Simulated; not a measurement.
# TlF (h-MgO (five-fold) type): maximally localised Wannier functions

Where do the localised orbitals of TlF (h-MgO (five-fold) type) sit, how far are they spread, and how do the settings change that? Plan: PBE, anion s p, 6×6×4; PBE, anion s p, 6×6×2; PBE, anion p, 6×6×4; r2SCAN, anion s p, 6×6×4; r2SCAN, anion p, 6×6×4; HSE06, anion s p, 6×6×4 (level, trial orbitals, Wannier mesh).

Method: plane waves, PAW.

4 further runs of the same task are left out: 4 that didn't finish. Runs told in other sessions of the task aren't counted.

## 1. Starting point

It takes space group P6_3/mmc (No. 194, hexagonal). The conventional cell has a = 4.615 Å, b = 4.615 Å, c = 5.582 Å, α = 90.00°, β = 90.00°, γ = 120.00°. Tl (site symmetry -6m2) has 5 F at 2.66 to 2.79 Å in its first shell of neighbours. Around F (site symmetry -6m2) lie 5 Tl at 2.66 to 2.79 Å.

Structure file:

```cif
data_structure
_symmetry_space_group_name_H-M 'P 1'
_symmetry_Int_Tables_number 1
_cell_length_a 4.6146
_cell_length_b 4.6146
_cell_length_c 5.5822
_cell_angle_alpha 90.000
_cell_angle_beta 90.000
_cell_angle_gamma 120.000
_cell_volume 102.95
loop_
_atom_site_label
_atom_site_type_symbol
_atom_site_fract_x
_atom_site_fract_y
_atom_site_fract_z
_atom_site_occupancy
Tl1 Tl 0.33333 0.66667 0.25000 1
Tl2 Tl 0.66667 0.33333 0.75000 1
F1 F 0.66667 0.33333 0.25000 1
F2 F 0.33333 0.66667 0.75000 1
```

The cell was relaxed beforehand with r2SCAN; those runs aren't shown. No run includes spin-orbit coupling, which matters for Tl.

## 2. PBE, anion s p, 6×6×4

Input file input.yaml:

```yaml
crystal:
  lattice:
    - [4.6146249526, 0.0, 0.0]
    - [-2.3073124763, 3.9963824379, 0.0]
    - [0.0, 0.0, 5.5821884354]
  atoms:
    - { symbol: Tl, position: [0.3333333333, 0.6666666667, 0.25] }
    - { symbol: Tl, position: [0.6666666667, 0.3333333333, 0.75] }
    - { symbol: F, position: [0.6666666667, 0.3333333333, 0.25] }
    - { symbol: F, position: [0.3333333333, 0.6666666667, 0.75] }
kpoints:
  mp_grid: { grid: [6, 6, 4] }
  band_path:
    path:
      - [[0.0, 0.0, 0.0], [0.5, -2.874233073324e-17, 0.0], [0.3333333333333, 0.3333333333333, 0.0], [0.0, 0.0, 0.0], [0.0, 0.0, 0.5], [0.5, -2.874233073324e-17, 0.5], [0.3333333333333, 0.3333333333333, 0.5], [0.0, 0.0, 0.5]]
      - [[0.5, -2.874233073324e-17, 0.5], [0.5, -2.874233073324e-17, 0.0]]
      - [[0.3333333333333, 0.3333333333333, 0.5], [0.3333333333333, 0.3333333333333, 0.0]]
    npoints: 10
hamiltonian:
  xc: pbe
scf:
  occupations: { method: fixed }
  n_extra_bands: 6
output:
  forces: false
  stress: false
  eigenvalues: true
  wannier:
    kmesh: [6, 6, 4]
    projections: [{ species: F, l: s, shell: 2 }, { species: F, l: p, shell: 2 }]
    minimise: true
    write_hr: true
    conv_tol: 1.0e-08
    max_iter: 3000
  write_density: true
  write_potential: true
  elf: true
  volumetric_format: npy
```

Command:

```console
dft run input.yaml --threads 4 --pin off --max-ram 3686MiB --backend cpu --events-out ev --progress --plain --runs-dir out
```

After this run come: PBE, anion s p, 6×6×2; PBE, anion p, 6×6×4; r2SCAN, anion s p, 6×6×4; r2SCAN, anion p, 6×6×4; HSE06, anion s p, 6×6×4.

**Question.** What will the summary of the whole plan be? Wanted: total spread, PBE, anion s p, 6×6×4; total spread, PBE, anion s p, 6×6×2; total spread, PBE, anion p, 6×6×4; total spread, r2SCAN, anion s p, 6×6×4; total spread, r2SCAN, anion p, 6×6×4; total spread, HSE06, anion s p, 6×6×4; centres of the first set.

The runs gave:

| quantity | value |
| --- | --- |
| total spread, PBE, anion s p, 6×6×4 | 6.95 Å² over 8 functions |
| total spread, PBE, anion s p, 6×6×2 | 6.53 Å² over 8 functions |
| total spread, PBE, anion p, 6×6×4 | 6.89 Å² over 6 functions |
| total spread, r2SCAN, anion s p, 6×6×4 | 6.78 Å² over 8 functions |
| total spread, r2SCAN, anion p, 6×6×4 | 6.72 Å² over 6 functions |
| total spread, HSE06, anion s p, 6×6×4 | 6.64 Å² over 8 functions |
| centres of the first set | 0.27 to 0.32 Å from the nearest atom |

**Reading.** With PBE, anion s p, 6×6×4 the 8 functions move off the atoms, with a mean spread of 0.87 Å²; 92 % of the total is gauge invariant. On one set and mesh the functional gives 6.95 (PBE), 6.78 (r2SCAN), 6.64 (HSE06) Å².

Timing: 6 timed runs behind this (inputs of 4 atoms) took 2.9 s to 4.2 min of wall time each (median 5.2 s), on 4 threads of Arm Neoverse V1. The hosts were shared, so the times are rough. The program was a development build.
